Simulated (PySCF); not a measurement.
# CBrF3: the cost of one run

The runs use PySCF 2.14.0; levels as typed in each script, gas phase, geometry from GFN2-xTB.

## 1. The system as given

SMILES `FC(F)(F)Br`, 5 atoms, charge 0, spin multiplicity 1.

Bond lengths: F1–C2 1.319 Å, C2–F3 1.319 Å, C2–F4 1.319 Å, C2–Br5 1.940 Å. Angles: F1–C2–F3 108.9°, F1–C2–F4 108.9°, F1–C2–Br5 110.1°, F3–C2–F4 108.9°, F3–C2–Br5 110.1°, F4–C2–Br5 110.1°.

Coordinates:

```
F    -1.2712   -1.2113   -0.2587
C    -0.8186    0.0000    0.0000
F    -1.2712    0.3816    1.1783
F    -1.2712    0.8297   -0.9197
Br    1.1210    0.0000    0.0000
```

## 2. Excited states (M06-2X/aug-cc-pvdz)

File input.py:

```python
import numpy as np
from pyscf import gto, scf, dft, tdscf
from pyscf.scf import atom_ks, atom_hf
from scipy.linalg import block_diag

def solve(mol, dm0=None, hcore=None):
    mf = (dft.UKS if mol.spin else dft.RKS)(mol, xc='m062x')
    mf.grids.level = 3
    mf = mf.density_fit(auxbasis='def2-universal-jkfit')
    mf.conv_tol, mf.max_cycle = 1e-8, 80
    if hcore is not None:
        mf.get_hcore = lambda *args: hcore
    mf.kernel(dm0)
    if not mf.converged:
        mf = mf.newton().run(mf.mo_coeff, mf.mo_occ, max_cycle=30)
    assert mf.converged, 'SCF not converged'
    return mf

mol = gto.M(atom='''
F     -1.27124    -1.21129    -0.25866
C     -0.81857    -0.00003     0.00000
F     -1.27125     0.38165     1.17834
F     -1.27123     0.82966    -0.91969
Br     1.12100     0.00000     0.00000
''', basis='aug-cc-pvdz', charge=0, spin=0, verbose=4)
mf = solve(mol)
td = mf.TDDFT()
td.nstates, td.singlet, td.conv_tol = 5, False, 1e-5
td.kernel()
td.analyze()
x, y = np.array([p[0] for p in td.xy]), np.array([p[1] + 0 * p[0] for p in td.xy])
f, mu = np.zeros(len(td.e)), np.zeros((len(td.e), 3))
nto = [td.get_nto(state=i + 1, verbose=4) for i in range(len(td.e))]
# spherically averaged free atoms, for the promolecule
atm = atom_ks.get_atm_nrks(mol, xc='m062x')
pro = block_diag(*[(atm[a[0]][2] * atm[a[0]][3]) @ atm[a[0]][2].T for a in mol._atom])
np.savez('result.npz', e=td.e, f=f, ok=td.converged, w=[n[0] for n in nto], nto=[n[1] for n in nto], x=x, y=y, c=mf.mo_coeff, occ=mf.mo_occ, eps=mf.mo_energy, pro=pro, mu=mu)
```

On the command line:

```console
> OMP_NUM_THREADS=1 python input.py
```

Q: Estimate wall time and peak memory on 1 thread of AMD EPYC 7R43 (Zen 3), shared host.

About 14 min, with a peak of 0.96 GiB.
